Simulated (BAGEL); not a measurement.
# C2H2FSi (SMILES C#C[SiH]F) at UHF/def2-SVPD (density fitting with qzvpp-jkfit)

Aim: the electronic atomisation energy of C2H2FSi at UHF/def2-SVPD (density fitting with qzvpp-jkfit), from 5 runs. 

The calculation is run with BAGEL 1.2.2.

22 further runs of the same task are left out: 22 set aside as unsound or not needed.

### Step 1. The structure to begin with

The species is C2H2FSi (6 atoms), meant as a doublet with charge 0. SMILES: `C#C[SiH]F`. The coordinates come from a PBE0-D4/def2-TZVP relaxation.

Bond lengths: C1–C2 1.209 Å, C2–Si3 1.806 Å, Si3–F4 1.599 Å, C1–H5 1.066 Å, Si3–H6 1.485 Å. Angles: C1–C2–Si3 173.2°, C2–Si3–F4 109.8°, C2–C1–H5 179.1°, C2–Si3–H6 111.2°, F4–Si3–H6 108.3°.

### Step 2. A single-point energy at UHF/def2-SVPD (density fitting with qzvpp-jkfit)

Contents of input.json:

```json
{ "bagel": [

{
  "title": "molecule",
  "basis": "def2-svpd.json",
  "df_basis": "qzvpp-jkfit",
  "angstrom": "true",
  "geometry": [
    { "atom": "C", "xyz": [    0.118100,   -0.680000,   -1.605700 ] },
    { "atom": "C", "xyz": [    0.120400,   -0.213700,   -0.490100 ] },
    { "atom": "Si", "xyz": [    0.338300,    0.466700,    1.168800 ] },
    { "atom": "F", "xyz": [   -0.478000,   -0.412300,    2.226800 ] },
    { "atom": "H", "xyz": [    0.100300,   -1.089200,   -2.590300 ] },
    { "atom": "H", "xyz": [   -0.157100,    1.864400,    1.244300 ] }
  ]
},
{ "title": "uhf", "nopen": 1 },
{ "title": "print", "file": "orbitals.molden", "orbitals": "true" }

]}
```

The basis set def2-SVPD is read from a file made from the Basis Set Exchange's data (not shown).

The run is started by

```console
$ BAGEL_NUM_THREADS=1 BAGEL input.json > input.out
```

The log of the run:

```text
* using 1 threads per process

  ===============================================================
  ===============================================================

  *** Geometry ***

  { "atom" : "C", "xyz" : [      0.223177,     -1.285014,     -3.034333 ] },
  { "atom" : "C", "xyz" : [      0.227523,     -0.403834,     -0.926155 ] },
  { "atom" : "Si", "xyz" : [      0.639294,      0.881935,      2.208712 ] },
  { "atom" : "F", "xyz" : [     -0.903289,     -0.779134,      4.208042 ] },
  { "atom" : "H", "xyz" : [      0.189540,     -2.058290,     -4.894958 ] },
  { "atom" : "H", "xyz" : [     -0.296876,      3.523205,      2.351386 ] },

  Number of auxiliary basis functions:      391

  Since a DF basis is specified, we compute 2- and 3-index integrals:
    o Being stored without compression. Storage requirement is 0.033 GB

  Number of basis functions:      103
  Number of electrons      :       37

    * METHOD: MOLECULE                             0.16

  *** Open-shell HF ***

  === Nuclear Repulsion ===
   130.5760007012

      * DIIS with orbital gradients will be used.

  === UHF iteration (def2-svpd.json) ===
      0       -464.71347192          0.04028918           0.10
      1       -464.89608421          0.02966486           0.10
      2       -464.96510047          0.01757397           0.10
      3       -465.00975150          0.00191823           0.10
      4       -465.01084287          0.00097757           0.10
      5       -465.01118658          0.00031602           0.10
      6       -465.01126788          0.00013301           0.10
      7       -465.01130944          0.00006727           0.10
      8       -465.01135152          0.00004170           0.10
      9       -465.01139128          0.00003255           0.10
[... 39 lines of this table left out ...]
     49       -465.01167695          0.00000001           0.10
     50       -465.01167695          0.00000001           0.10
     51       -465.01167695          0.00000001           0.10
     52       -465.01167695          0.00000001           0.10
    * SCF iteration converged.

    * S^2 (UHF) is 0.8198

    * Permanent dipole moment:
           (   -0.283213,    -0.174158,     0.709799) a.u.

    * METHOD: UHF                                  5.33

    * METHOD: PRINT                                0.03

  ===============================================================
```

It took 5.7 s on 1 thread of Arm Neoverse V1, shared host; peak memory 0.11 GiB.

### Step 3. The C atom at the same level

Contents of calc.json:

```json
{ "bagel": [

{
  "title": "molecule",
  "basis": "def2-svpd.json",
  "df_basis": "qzvpp-jkfit",
  "angstrom": "true",
  "geometry": [
    { "atom": "C", "xyz": [       0.000000,       0.000000,       0.000000 ] }
  ]
},

{ "title": "uhf", "nopen": 2 },

{ "title": "print", "file": "orbitals.molden", "orbitals": "true" }

]}
```

The basis set def2-SVPD is read from a file made from the Basis Set Exchange's data (not shown).

Run the same way, it converges to -37.64625 Eh (log not shown).

### Step 4. The F atom, same level

Contents of input.json:

```json
{ "bagel" : [

{
  "title" : "molecule",
  "basis" : "def2-svpd.json",
  "df_basis" : "qzvpp-jkfit",
  "angstrom" : "true",
  "geometry" : [
    { "atom" : "F", "xyz" : [       0.000000,       0.000000,       0.000000 ] }
  ]
},

{ "title" : "uhf", "nopen" : 1 },

{ "title" : "print", "file" : "orbitals.molden", "orbitals" : "true" }

]}
```

The basis set def2-SVPD is read from a file made from the Basis Set Exchange's data (not shown).

Run the same way, it converges to -99.28954 Eh (log not shown).

### Step 5. The H atom, same level

Contents of hf.json:

```json
{ "bagel" : [

{
  "title" : "molecule",
  "basis" : "def2-svpd.json",
  "df_basis" : "qzvpp-jkfit",
  "angstrom" : true,
  "geometry" : [
    { "atom" : "H", "xyz" : [    0.000000,    0.000000,    0.000000 ] }
  ]
},
{
  "title" : "uhf",
  "nopen" : 1
},
{
  "title" : "print",
  "file" : "orbitals.molden",
  "orbitals" : true
}

]}
```

The basis set def2-SVPD is read from a file made from the Basis Set Exchange's data (not shown).

Run the same way, it converges to -0.49928 Eh (log not shown).

### Step 6. The Si atom, same level

Contents of input.json:

```json
{ "bagel" : [

{
  "title" : "molecule",
  "basis" : "def2-svpd.json",
  "df_basis" : "qzvpp-jkfit",
  "angstrom" : "true",
  "geometry" : [
    { "atom" : "Si", "xyz" : [    0.000000,    0.000000,    0.000000 ] }
  ]
},
{ "title" : "uhf", "nopen" : 2 },
{ "title" : "print", "file" : "orbitals.molden", "orbitals" : "true" }

]}
```

The basis set def2-SVPD is read from a file made from the Basis Set Exchange's data (not shown).

Run the same way, it converges to -288.75424 Eh (log not shown).

### Step 7. Outcome

Level: UHF/def2-SVPD (density fitting with qzvpp-jkfit).

| quantity | value |
| --- | --- |
| molecule: total energy | -465.01168 Eh |
| molecule: dipole moment | 1.99 D |
| molecule: ⟨S²⟩ | 0.820 |
| C atom: total energy | -37.64625 Eh |
| C atom: dipole moment | 0.00 D |
| C atom: ⟨S²⟩ | 2.010 |
| F atom: total energy | -99.28954 Eh |
| F atom: dipole moment | 0.00 D |
| F atom: ⟨S²⟩ | 0.754 |
| H atom: total energy | -0.49928 Eh |
| H atom: dipole moment | 0.00 D |
| H atom: ⟨S²⟩ | 0.750 |
| Si atom: total energy | -288.75424 Eh |
| Si atom: dipole moment | 0.00 D |
| Si atom: ⟨S²⟩ | 2.014 |
| electronic atomisation energy | 18.418 eV |

**Reading.** Taking the molecule apart into free atoms costs 18.42 eV (1777 kJ/mol), before zero-point energy and without spin-orbit coupling. Hartree–Fock lacks the correlation of the bonding pairs, which as a rule makes this value much too low; in minimal bases other errors can mask that.
